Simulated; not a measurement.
# MnC3: from a guess to a relaxed structure, part 2 of 3

Where does this trial cell of MnC3 go when cell and atoms are let free?

DFT PBE, scalar-relativistic, plane waves, PAW. Earlier steps stand in the parts before.

**4. Coarse relaxation, continued**

The end of the coarse run is made exact in the group found at a tolerance of 0.06 Å and reduced to its primitive cell. The moments had died out, so spin is switched off.

input.yaml reads:

```yaml
crystal:
  lattice:
    - [3.4794637205, 0.0, 0.0]
    - [-1.7397318602, 3.0133039735, 0.0]
    - [0.0, 0.0, 3.7094059116]
  atoms:
    - { symbol: Mn, position: [0.0, 0.0, 0.0] }
    - { symbol: C, position: [0.3333333333, 0.6666666667, 0.0] }
    - { symbol: C, position: [0.6666666667, 0.3333333333, 0.0] }
    - { symbol: C, position: [0.0, 0.0, 0.5] }
basis:
  ecutwfc: 420
kpoints:
  mp_grid: { grid: [6, 6, 6] }
hamiltonian:
  xc: pbe
scf:
  occupations: { method: gaussian, width: 0.1 }
  lower_state_search: "off"
output:
  forces: true
  stress: true
  eigenvalues: true
relax:
  adjacent_minimum: "off"
  f_tol: 0.04
  max_steps: 70
  cell: { stress_tol: 0.4 }
```

Launch:

```
> dft run input.yaml --threads 1 --pin off --max-ram 2560MiB --backend cpu --events-out ev --progress --plain --runs-dir out
```

Output, shortened:

```text
[...]
relax step   4: F+E_penalty+E_count = -4642.59952068 eV  Δ(F+E_penalty+E_count) = -1.634e-4 eV  max|allowed force component| = 4.256e-16 eV/Å  Δτ_max = 0.0000 Å  P = -0.005 GPa  Ω = 38.989 Å³  stress off target by 3.64e-2 GPa  SCF on the basis re-selected at this cell (its energy is not [...]
SCF converged after 7 iterations
Free energy (F): -4642.599521 eV
[...]
E sigma→0 (E₀):  -4642.596222 eV
[...]
  cell:  # Å, volume = 38.9888 Å³
    - [3.491212258709918, -2.8964928697277608e-11, 0.0]
    - [-1.7456061293298744, 3.023478506060921, 0.0]
    - [0.0, 0.0, 3.693657858650623]
  atoms:
    - { symbol: Mn, position: [-3.280511023334326e-35, 1.1651030978686539e-35, 0.0] }
    - { symbol: C, position: [0.33333333333333337, 0.6666666666666669, 0.0] }
    - { symbol: C, position: [0.666666666666667, 0.3333333333333333, 0.0] }
    - { symbol: C, position: [-3.48890525922695e-36, 1.0319484581367293e-35, 0.5] }
```

It took 6.4 s on 1 thread of Intel Xeon at 2.70GHz, shared host; peak memory 0.34 GiB.

**5. Relaxation on the finer mesh**

The end of the coarse run is made exact in the group found at a tolerance of 0.06 Å and reduced to its primitive cell.

input.yaml reads:

```yaml
crystal:
  lattice:
    - [3.4912122587, 0.0, 0.0]
    - [-1.7456061294, 3.023478506, 0.0]
    - [0.0, 0.0, 3.6936578587]
  atoms:
    - { symbol: Mn, position: [0.0, 0.0, 0.0] }
    - { symbol: C, position: [0.3333333333, 0.6666666667, 0.0] }
    - { symbol: C, position: [0.6666666667, 0.3333333333, 0.0] }
    - { symbol: C, position: [0.0, 0.0, 0.5] }
basis:
  ecutwfc: 420
kpoints:
  mp_grid: { grid: [18, 18, 12] }
hamiltonian:
  xc: pbe
scf:
  occupations: { method: gaussian, width: 0.1 }
output:
  forces: true
  stress: true
  eigenvalues: true
  write_density: true
  write_potential: true
  elf: true
  volumetric_format: npy
relax:
  adjacent_minimum: "off"
  f_tol: 0.01
  max_steps: 80
  cell: { stress_tol: 0.05 }
```

Launch:

```
> dft run input.yaml --threads 1 --pin off --max-ram 2560MiB --backend cpu --events-out ev --progress --plain --runs-dir out
```

Output:

```text
Warning: RAYON_NUM_THREADS=1 ignored (pool sized by the plan → 1); use --threads N
[... 9 set-up lines as earlier in the session ...]
Crystal: 4 atoms, lattice volume = 38.989 Å³
Basis set: ecut = 420 eV, 763 PW (Γ), exchange–correlation on 48×48×50 points (8 copies of the dense FFT grid, shifted against one another)
Bands: 18, of which v1, the nominal top of the filled ones, is band 14 counted from 1 (13 counted from 0)
[... 1 set-up line as earlier in the session ...]
Space group: P6/mmm (ITA 191), of the structure as read, at distance tolerance 3.4e-5 Å
k-points: 259 of 3888
[... 5 set-up lines as earlier in the session ...]
Initial density: superposition of atomic densities (neutral atoms: chi_scale 0, normalization atom), corrected by the library's trained network
[... 2 set-up lines as earlier in the session ...]
SCF iter   1: F=—  HF=-4642.699933 eV  |F-HF|=—  |Δ(HF+E_count)|=         —  Δρ=4.09e-2  dr2=5.88e-1  ethr=1.77e-3  ⟨swp⟩=5.0  Hψ=19669  notcnv=0
preconditioner: auto → none  [metal: Δε(μ)=0.004 eV  Ē_g=7.317 eV  σ=0.100 eV  W_gap=0.02  n_scr=8 (ndim 8)  ℏωp=25.9 eV  f_vac=0.000  D(μ)=1.75/eV (n_scr^D=20)  sad-step TF]
SCF iter   2: F=—  HF=-4642.650225 eV  |F-HF|=—  |Δ(HF+E_count)|=   4.97e-2  Δρ=1.91e-2  dr2=1.57e-1  ethr=1.77e-3  ⟨swp⟩=2.0  Hψ=7684  notcnv=0  defer=58
SCF iter   3: F=—  HF=-4642.634004 eV  |F-HF|=—  |Δ(HF+E_count)|=   1.62e-2  Δρ=1.21e-3  dr2=3.68e-4  ethr=5.83e-4  ⟨swp⟩=2.0  Hψ=6492  notcnv=0  defer=60
SCF iter   4: F=—  HF=-4642.633937 eV  |F-HF|=—  |Δ(HF+E_count)|=   6.74e-5  Δρ=3.25e-4  dr2=1.52e-5  ethr=1.36e-6  ⟨swp⟩=2.0  Hψ=8045  notcnv=0  defer=60
SCF iter   5: F=—  HF=-4642.633908 eV  |F-HF|=—  |Δ(HF+E_count)|=   2.90e-5  Δρ=6.17e-5  dr2=9.12e-7  ethr=5.64e-8  ⟨swp⟩=2.0  Hψ=6995  notcnv=0  defer=60
SCF iter   6: F=-4642.633908 eV  HF=-4642.633908 eV  |F-HF|=8.09e-9  |Δ(HF+E_count)|=   5.35e-7  Δρ=6.42e-6  dr2=1.73e-8  ethr=3.70e-10  ⟨swp⟩=10.6  Hψ=33523  notcnv=0
SCF 1 converged in 6 iterations: F = -4642.633908 eV  dr2 = 1.73e-8
relax step   1: F+E_penalty+E_count = -4642.63390843 eV  Δ(F+E_penalty+E_count) = +0.000e0 eV  max|allowed force component| = 2.035e-16 eV/Å  Δτ_max = 0.0000 Å  P = -0.963 GPa  Ω = 38.989 Å³  (6 SCF iters, dr2 threshold 1.00e-7 eV, accepted)
Crystal: 4 atoms, lattice volume = 38.902 Å³
Initial density: handed on by an earlier stage of this run
Initial wavefunctions: those handed on with the density
iter 1 solved again at ethr=2.26e-6 eV; its pass at ethr=3.10e-3 eV (dr2=6.11e-4 eV) is discarded
SCF iter   1: F=—  HF=-4642.636691 eV  |F-HF|=—  |Δ(HF+E_count)|=         —  Δρ=8.97e-4  dr2=6.00e-4  ethr=2.26e-6  ⟨swp⟩=2.0  Hψ=29475  notcnv=0
preconditioner: auto → none  [metal: Δε(μ)=0.006 eV  Ē_g=7.349 eV  σ=0.100 eV  W_gap=0.03  n_scr=8 (ndim 8)  ℏωp=26.0 eV  f_vac=0.003  D(μ)=1.96/eV (n_scr^D=20)]
SCF iter   2: F=—  HF=-4642.636608 eV  |F-HF|=—  |Δ(HF+E_count)|=   8.29e-5  Δρ=3.12e-4  dr2=6.08e-5  ethr=2.22e-6  ⟨swp⟩=1.1  Hψ=4739  notcnv=0
SCF iter   3: F=—  HF=-4642.636551 eV  |F-HF|=—  |Δ(HF+E_count)|=   5.77e-5  Δρ=7.53e-5  dr2=2.15e-6  ethr=2.25e-7  ⟨swp⟩=1.6  Hψ=4904  notcnv=0
iter 4 did not close the SCF: its close was put off for the readings that it lacked (scf_convergence_deferred on its scf_iter line)
SCF iter   4: F=-4642.636551 eV  HF=-4642.636551 eV  |F-HF|=1.09e-8  |Δ(HF+E_count)|=   7.34e-8  Δρ=1.61e-5  dr2=6.50e-8  ethr=7.96e-9  ⟨swp⟩=2.1  Hψ=6269  notcnv=0
iter 5 did not close the SCF: its close was put off for the readings that it lacked (scf_convergence_deferred on its scf_iter line)
SCF iter   5: F=-4642.636551 eV  HF=-4642.636551 eV  |F-HF|=1.30e-9  |Δ(HF+E_count)|=   4.11e-8  Δρ=2.38e-6  dr2=2.72e-9  ethr=2.41e-10  ⟨swp⟩=2.1  Hψ=6933  notcnv=0
SCF iter   6: F=-4642.636551 eV  HF=-4642.636551 eV  |F-HF|=2.36e-11  |Δ(HF+E_count)|=  4.45e-10  Δρ=3.46e-7  dr2=5.27e-11  ethr=1.01e-11  ⟨swp⟩=5.0  Hψ=25214  notcnv=0
SCF 2 converged in 6 iterations: F = -4642.636551 eV  dr2 = 5.27e-11
relax step   2: F+E_penalty+E_count = -4642.63655070 eV  Δ(F+E_penalty+E_count) = -2.642e-3 eV  max|allowed force component| = 3.701e-16 eV/Å  Δτ_max = 0.0000 Å  P = -0.581 GPa  Ω = 38.902 Å³  energy of the carried Pulay correction = +1.764e-4 eV  (6 SCF iters, dr2 threshold 4.00e-7 eV, accepted)
Crystal: 4 atoms, lattice volume = 38.768 Å³
iter 1 solved again at ethr=3.24e-6 eV; its pass at ethr=3.10e-3 eV (dr2=8.76e-4 eV) is discarded
SCF iter   1: F=—  HF=-4642.638084 eV  |F-HF|=—  |Δ(HF+E_count)|=         —  Δρ=1.07e-3  dr2=8.56e-4  ethr=3.24e-6  ⟨swp⟩=2.0  Hψ=29587  notcnv=0
preconditioner: auto → none  [metal: Δε(μ)=0.013 eV  Ē_g=7.370 eV  σ=0.100 eV  W_gap=0.07  n_scr=8 (ndim 8)  ℏωp=26.0 eV  f_vac=0.003  D(μ)=1.97/eV (n_scr^D=20)]
SCF iter   2: F=—  HF=-4642.637960 eV  |F-HF|=—  |Δ(HF+E_count)|=   1.23e-4  Δρ=3.56e-4  dr2=8.04e-5  ethr=3.17e-6  ⟨swp⟩=1.1  Hψ=4770  notcnv=0
SCF iter   3: F=—  HF=-4642.637901 eV  |F-HF|=—  |Δ(HF+E_count)|=   5.93e-5  Δρ=8.34e-5  dr2=2.51e-6  ethr=2.98e-7  ⟨swp⟩=1.6  Hψ=4925  notcnv=0
iter 4 did not close the SCF: its close was put off for the readings that it lacked (scf_convergence_deferred on its scf_iter line)
SCF iter   4: F=-4642.637901 eV  HF=-4642.637901 eV  |F-HF|=5.94e-9  |Δ(HF+E_count)|=   2.86e-7  Δρ=2.09e-5  dr2=1.14e-7  ethr=9.29e-9  ⟨swp⟩=2.1  Hψ=6361  notcnv=0
iter 5 did not close the SCF: its close was put off for the readings that it lacked (scf_convergence_deferred on its scf_iter line)
SCF iter   5: F=-4642.637901 eV  HF=-4642.637901 eV  |F-HF|=2.64e-9  |Δ(HF+E_count)|=   5.63e-8  Δρ=2.76e-6  dr2=3.97e-9  ethr=4.22e-10  ⟨swp⟩=2.2  Hψ=6944  notcnv=0
SCF iter   6: F=-4642.637901 eV  HF=-4642.637901 eV  |F-HF|=2.46e-11  |Δ(HF+E_count)|=  6.00e-11  Δρ=4.28e-7  dr2=6.31e-11  ethr=1.47e-11  ⟨swp⟩=5.2  Hψ=25436  notcnv=0
SCF 3 converged in 6 iterations: F = -4642.637901 eV  dr2 = 6.31e-11
relax step   3: F+E_penalty+E_count = -4642.63790148 eV  Δ(F+E_penalty+E_count) = -1.351e-3 eV  max|allowed force component| = 5.921e-16 eV/Å  Δτ_max = 0.0000 Å  P = +0.046 GPa  Ω = 38.768 Å³  energy of the carried Pulay correction = +4.585e-4 eV  (6 SCF iters, dr2 threshold 4.00e-7 eV, accepted)
Crystal: 4 atoms, lattice volume = 38.779 Å³
iter 1 solved again at ethr=2.32e-9 eV; its pass at ethr=3.10e-3 eV (dr2=6.27e-7 eV) is discarded
SCF iter   1: F=—  HF=-4642.637925 eV  |F-HF|=—  |Δ(HF+E_count)|=         —  Δρ=3.55e-5  dr2=5.09e-7  ethr=2.32e-9  ⟨swp⟩=2.0  Hψ=29162  notcnv=0
preconditioner: auto → none  [metal: Δε(μ)=0.007 eV  Ē_g=7.366 eV  σ=0.100 eV  W_gap=0.04  n_scr=8 (ndim 8)  ℏωp=26.0 eV  f_vac=0.003  D(μ)=1.97/eV (n_scr^D=20)]
SCF iter   2: F=—  HF=-4642.637878 eV  |F-HF|=—  |Δ(HF+E_count)|=   4.72e-5  Δρ=1.22e-5  dr2=6.64e-8  ethr=1.88e-9  ⟨swp⟩=2.4  Hψ=7873  notcnv=0
iter 3 did not close the SCF: its close was put off for the readings that it lacked (scf_convergence_deferred on its scf_iter line)
SCF iter   3: F=-4642.637878 eV  HF=-4642.637878 eV  |F-HF|=1.42e-10  |Δ(HF+E_count)|=   1.24e-8  Δρ=2.17e-6  dr2=1.10e-9  ethr=2.46e-10  ⟨swp⟩=2.0  Hψ=6311  notcnv=0
iter 4 did not close the SCF: its close was put off for the readings that it lacked (scf_convergence_deferred on its scf_iter line)
SCF iter   4: F=-4642.637878 eV  HF=-4642.637878 eV  |F-HF|=5.46e-12  |Δ(HF+E_count)|=  5.59e-10  Δρ=6.15e-7  dr2=8.46e-11  ethr=4.08e-12  ⟨swp⟩=2.0  Hψ=7927  notcnv=0
iter 5 did not close the SCF: its close was put off for the readings that it lacked (scf_convergence_deferred on its scf_iter line)
SCF iter   5: F=-4642.637878 eV  HF=-4642.637878 eV  |F-HF|=1.82e-11  |Δ(HF+E_count)|=  4.27e-11  Δρ=2.30e-7  dr2=1.58e-11  ethr=1.00e-12  ⟨swp⟩=1.7  Hψ=5581  notcnv=0
SCF iter   6: F=-4642.637878 eV  HF=-4642.637878 eV  |F-HF|=0.00e0  |Δ(HF+E_count)|=  1.82e-12  Δρ=1.65e-8  dr2=5.59e-14  ethr=1.00e-12  ⟨swp⟩=4.2  Hψ=20642  notcnv=0
SCF 4 converged in 6 iterations: F = -4642.637878 eV  dr2 = 5.59e-14
relax step   4: F+E_penalty+E_count = -4642.63787802 eV  Δ(F+E_penalty+E_count) = +2.347e-5 eV  max|allowed force component| = 4.441e-16 eV/Å  Δτ_max = 0.0000 Å  P = -0.010 GPa  Ω = 38.779 Å³  energy of the carried Pulay correction = +4.338e-4 eV  (6 SCF iters, accepted)
Initial wavefunctions: pseudopotential atomic-orbital guess (no wavefunctions were taken with the density)
iter 1 solved again at ethr=1.05e-7 eV; its pass at ethr=3.10e-3 eV (dr2=2.84e-5 eV) is discarded
SCF iter   1: F=—  HF=-4642.637522 eV  |F-HF|=—  |Δ(HF+E_count)|=         —  Δρ=2.99e-5  dr2=5.03e-8  ethr=1.05e-7  ⟨swp⟩=3.3  Hψ=33222  notcnv=0
SCF iter   2: F=—  HF=-4642.637474 eV  |F-HF|=—  |Δ(HF+E_count)|=   4.81e-5  Δρ=1.50e-5  dr2=9.98e-9  ethr=1.86e-10  ⟨swp⟩=2.7  Hψ=8565  notcnv=0
SCF iter   3: F=—  HF=-4642.637474 eV  |F-HF|=—  |Δ(HF+E_count)|=   5.18e-8  Δρ=2.06e-6  dr2=2.93e-10  ethr=3.69e-11  ⟨swp⟩=2.0  Hψ=7040  notcnv=0
iter 4 did not close the SCF: its close was put off for the readings that it lacked (scf_convergence_deferred on its scf_iter line)
SCF iter   4: F=-4642.637474 eV  HF=-4642.637474 eV  |F-HF|=9.09e-13  |Δ(HF+E_count)|=  9.63e-10  Δρ=4.28e-7  dr2=2.75e-11  ethr=1.08e-12  ⟨swp⟩=2.0  Hψ=7152  notcnv=0
iter 5 did not close the SCF: its close was put off for the readings that it lacked (scf_convergence_deferred on its scf_iter line)
SCF iter   5: F=-4642.637474 eV  HF=-4642.637474 eV  |F-HF|=9.09e-13  |Δ(HF+E_count)|=  1.64e-11  Δρ=9.75e-8  dr2=1.42e-12  ethr=1.00e-12  ⟨swp⟩=1.0  Hψ=4662  notcnv=0
iter 6 did not close the SCF: its close was put off for the readings that it lacked (scf_convergence_deferred on its scf_iter line)
SCF iter   6: F=-4642.637474 eV  HF=-4642.637474 eV  |F-HF|=9.09e-13  |Δ(HF+E_count)|=  9.09e-13  Δρ=3.19e-8  dr2=2.21e-13  ethr=1.00e-12  ⟨swp⟩=1.0  Hψ=4662  notcnv=0
iter 7 did not close the SCF: its close was put off for the readings that it lacked (scf_convergence_deferred on its scf_iter line)
SCF iter   7: F=-4642.637474 eV  HF=-4642.637474 eV  |F-HF|=9.09e-13  |Δ(HF+E_count)|=    0.00e0  Δρ=1.45e-8  dr2=4.41e-14  ethr=1.00e-12  ⟨swp⟩=1.0  Hψ=4662  notcnv=0
SCF iter   8: F=-4642.637474 eV  HF=-4642.637474 eV  |F-HF|=9.09e-13  |Δ(HF+E_count)|=  9.09e-13  Δρ=5.98e-9  dr2=3.77e-15  ethr=1.00e-12  ⟨swp⟩=2.9  Hψ=14399  notcnv=0
SCF 5 converged in 8 iterations: F = -4642.637474 eV  dr2 = 3.77e-15
relax step   5: F+E_penalty+E_count = -4642.63747402 eV  Δ(F+E_penalty+E_count) = +4.040e-4 eV  max|allowed force component| = 4.441e-16 eV/Å  Δτ_max = 0.0000 Å  P = -0.026 GPa  Ω = 38.779 Å³  stress off target by 3.41e-2 GPa  SCF on the basis re-selected at this cell (its energy is not comparable with the rows above)  (8 SCF iters)
basis re-selected at this cell: Δ(F+E_penalty+E_count) = +4.040e-4 eV, ΔP = -0.016 GPa vs the last step (what re-selecting the basis moved, of the pressure what is left beyond the Pulay correction that the steps carried, after the strain that the cell walked since its last selection, with what the two solves' SCF thresholds leave and, on support functions, any second-order correction that the steps lacked; it is no measure of the basis error at this ecutwfc). This SCF's stress stands 3.41e-2 GPa from its target on what of the cell is left free (relax.cell.stress_tol is 5.00e-2 GPa) and its largest allowed force component is 4.44e-16 eV/Å (relax.f_tol is 1.00e-2 eV/Å): within both
SCF converged after 8 iterations
Free energy (F): -4642.637474 eV
Harris-Foulkes:  -4642.637474 eV  (|F-HF|=9.09e-13)
Internal energy: -4642.627624 eV  (E = F + TS)
E sigma→0 (E₀):  -4642.632549 eV
Entropy (-TS):   -0.009850 eV (-2.463 meV/atom)
Fermi energy:    10.477844 eV
--- Per-component energies (eV) ---
  E_band       = -278.047420
  E_kinetic    = 553.913548
  E_local      = -2832.552384  (includes V_loc(G=0)·N_el)
  E_nonlocal   = 313.863628
  E_hartree    = 1154.494140
  E_xc         = -255.694335
  E_vxc        = -321.395110  (∫ρ·V_xc dr)
  E_paw        = -1586.140465  (= ΣΔE_a)
  E_vpaw       = -300.865382  (= ΣTr[D̂ρ^β])
  E_aug_tail   = 0.000001  (compensation charges beyond the density's cutoff)
  E_ewald      = -1990.511757
  E_smearing   = -0.009850  (= −TS)
  E_closure    = 0.000000  (closes the sum)
  Σ components = -4642.637474   (vs F -4642.637474, Δ=0.00e0)
--- Forces (eV/Å), atoms counted from 1 ---
  atom   1  Mn     0.00000000     0.00000000     0.00000000
  atom   2  C     -0.00000000    -0.00000000    -0.00000000
  atom   3  C      0.00000000     0.00000000     0.00000000
  atom   4  C      0.00000000     0.00000000     0.00000000
  max |Σ_I F_I| component: 7.40e-17 eV/Å
--- Stress (GPa, compression-positive) ---
       -0.034077      -0.000000      -0.000000
       -0.000000      -0.034077      -0.000000
       -0.000000      -0.000000      -0.009972
  P = ⅓ Tr σ = -0.0260 GPa (-0.260 kbar)
--- Band table (eV; the first three rows and the last of 259) ---
  k-point 0: bands = ["-69.3130", "-38.3166", "-37.9888", "-37.9888", "-5.0559", "0.4071", "3.7585", "3.7585", "5.6427", "6.3748", "9.2589", "9.2589", "9.6764", "9.6764", "12.1760", "12.5259", "13.2699", "13.9701"]
  k-point 1: bands = ["-69.3130", "-38.3167", "-37.9888", "-37.9888", "-5.0194", "0.3749", "3.7631", "3.7631", "5.5952", "6.3852", "8.9174", "8.9174", "10.0597", "10.0597", "11.4301", "13.2332", "13.3108", "13.9513"]
  k-point 2: bands = ["-69.3130", "-38.3168", "-37.9886", "-37.9886", "-4.9159", "0.2784", "3.7760", "3.7760", "5.4830", "6.4137", "8.4895", "8.4895", "10.5977", "10.6087", "10.6087", "13.1320", "13.8942", "13.8942"]
  k-point 258: bands = ["-69.3116", "-38.3146", "-38.0077", "-38.0077", "-0.9131", "-0.9131", "1.3782", "3.0335", "5.0635", "5.0635", "5.4425", "8.3630", "8.3630", "11.5827", "11.5827", "13.1765", "13.1765", "15.0824"]
--- Relaxed structure (4 steps of the walk, 4 accepted, 1 SCFs on fresh bases) ---
  F+E_penalty+E_count = -4642.63747402 eV   max|allowed force component| = 4.441e-16 eV/Å   (the final SCF, on the basis selected at the relaxed cell)
  cell:  # Å, volume = 38.7786 Å³
    - [3.4753534917116307, 2.873641476457235e-11, 0.0]
    - [-1.7376767458807016, 3.0097444109388554, 0.0]
    - [0.0, 0.0, 3.7073505139395553]
  atoms:
    - { symbol: Mn, position: [-1.1997497037414727e-35, 9.621224960231951e-36, 0.0] }
    - { symbol: C, position: [0.33333333333333326, 0.6666666666666666, 0.0] }
    - { symbol: C, position: [0.6666666666666667, 0.3333333333333332, 0.0] }
    - { symbol: C, position: [-1.6505690286928803e-35, 1.0948290472015324e-35, 0.5] }
```

Run time: 50 s. Hardware: 1 thread of Intel Xeon at 2.70GHz, shared host; peak memory 0.48 GiB.

The steps of the relaxation:

| step | E - E(step 1) (eV/cell) | largest force component (eV/Å) | pressure (GPa) | volume (Å³) |
| --- | --- | --- | --- | --- |
| 1 | 0.0000 | 0.0000 | -0.96 | 38.99 |
| 2 | -0.0026 | 0.0000 | -0.58 | 38.90 |
| 3 | -0.0040 | 0.0000 | 0.05 | 38.77 |
| 4 | -0.0040 | 0.0000 | -0.01 | 38.78 |
| 5 | -0.0036 | 0.0000 | -0.03 | 38.78 |

Step 1 is the start. Step 5 repeats the geometry before it on a plane-wave basis chosen anew for that cell, so its energy need not be comparable with the rows above.

|  | before | after | change |
| --- | --- | --- | --- |
| a (Å) | 3.491 | 3.475 | -0.5 % |
| b (Å) | 3.491 | 3.475 | -0.5 % |
| c (Å) | 3.694 | 3.707 | +0.4 % |
| volume (Å³/atom) | 9.75 | 9.69 | -0.5 % |
| shortest distance (Å) | 1.847 | 1.854 | +0.4 % |
| space group (0.01 Å) | P6/mmm | P6/mmm | same |

The run keeps the 24 symmetry operations of the start, so it could not have lowered the symmetry.

Density in a lattice plane of the grid's cell (edges 3.48 and 3.48 Å, at 0.000 of the third edge), which holds Mn and C.

Ten even steps from ' ' (0.51 e/Å³) to '@' (28.12 e/Å³):
```
%%**--..                                ::==**%%
++--..                                ..::--++++
::..                                    ..::::::
                                          ......
                                                
                                                
                                                
                                                
                                                
                                                
                                                
                                                
                                                
                                                
                                                
  ......                                        
::::::::..                                    ..
++++++--::..                                ..--
%%%%**==::                                ..--**
@@%%**--..                              ..--**%%
```
Columns run along the first of these edges and rows up along the second, over one cell in 24 and 20 even steps from the bottom left corner. Atoms in the plane (fractional): Mn at (1.00, 0.00), C at (0.33, 0.67), C at (0.67, 0.33).

ELF in the same plane.

Ten even steps from ' ' (0.08) to '@' (0.90):
```
@@@@##++--....::==++++++++++==--::..::--**%%@@@@
%%##++--::::==++############**++::::::==**##%%%%
**==--::::++##%%%%%%%%%%%%%%%%**--::::--++**##**
--::::--++%%%%%%##****##%%@@%%**--....::--======
....--++%%@@%%**==--==##@@@@%%++::......::::::::
..::++##@@%%**--  ..--**@@%%##==::....::::::....
::==**%%%%**--..  ..==##%%##++--::----======--::
--++**%%%%**--::::==**####++====++**######**++==
==++**##%%##******######++==++**##%%@@@@@@%%**++
==++**%%%%@@@@@@%%%%**++==++**%%%%@@@@@@%%%%**++
==++**%%@@@@@@%%##**++==++######******##%%##**++
--==++**######**++====++####**==::::--**%%%%**++
::::--======----::--++##%%##==..  ..--**%%%%**==
......::::::....::==##%%@@**--..  --**%%@@##++::
..::::::::......::++%%@@@@##==--==**%%@@%%++--..
--======--::....--**%%@@%%##****##%%%%%%++--::::
****##**++--::::--**%%%%%%%%%%%%%%%%##++::::--==
%%%%%%##**==::::::++**############++==::::--++##
@@@@@@%%**--::..::--==++++++++++==::....--++##@@
@@@@%%##++::....::----======----::....::++##%%@@
```
Columns run along the first of these edges and rows up along the second, over one cell in 24 and 20 even steps from the bottom left corner. Atoms in the plane (fractional): Mn at (1.00, 0.00), C at (0.33, 0.67), C at (0.67, 0.33).

Both are smooth fields of the valence electrons: close to the nuclei they are not physical.

The highest ELF values outside the cores: 0.90 in the shell around C, 0.5 Å from C; 0.87 on the C–Mn line, 0.7 Å from C.

[end of part 2 of 3]
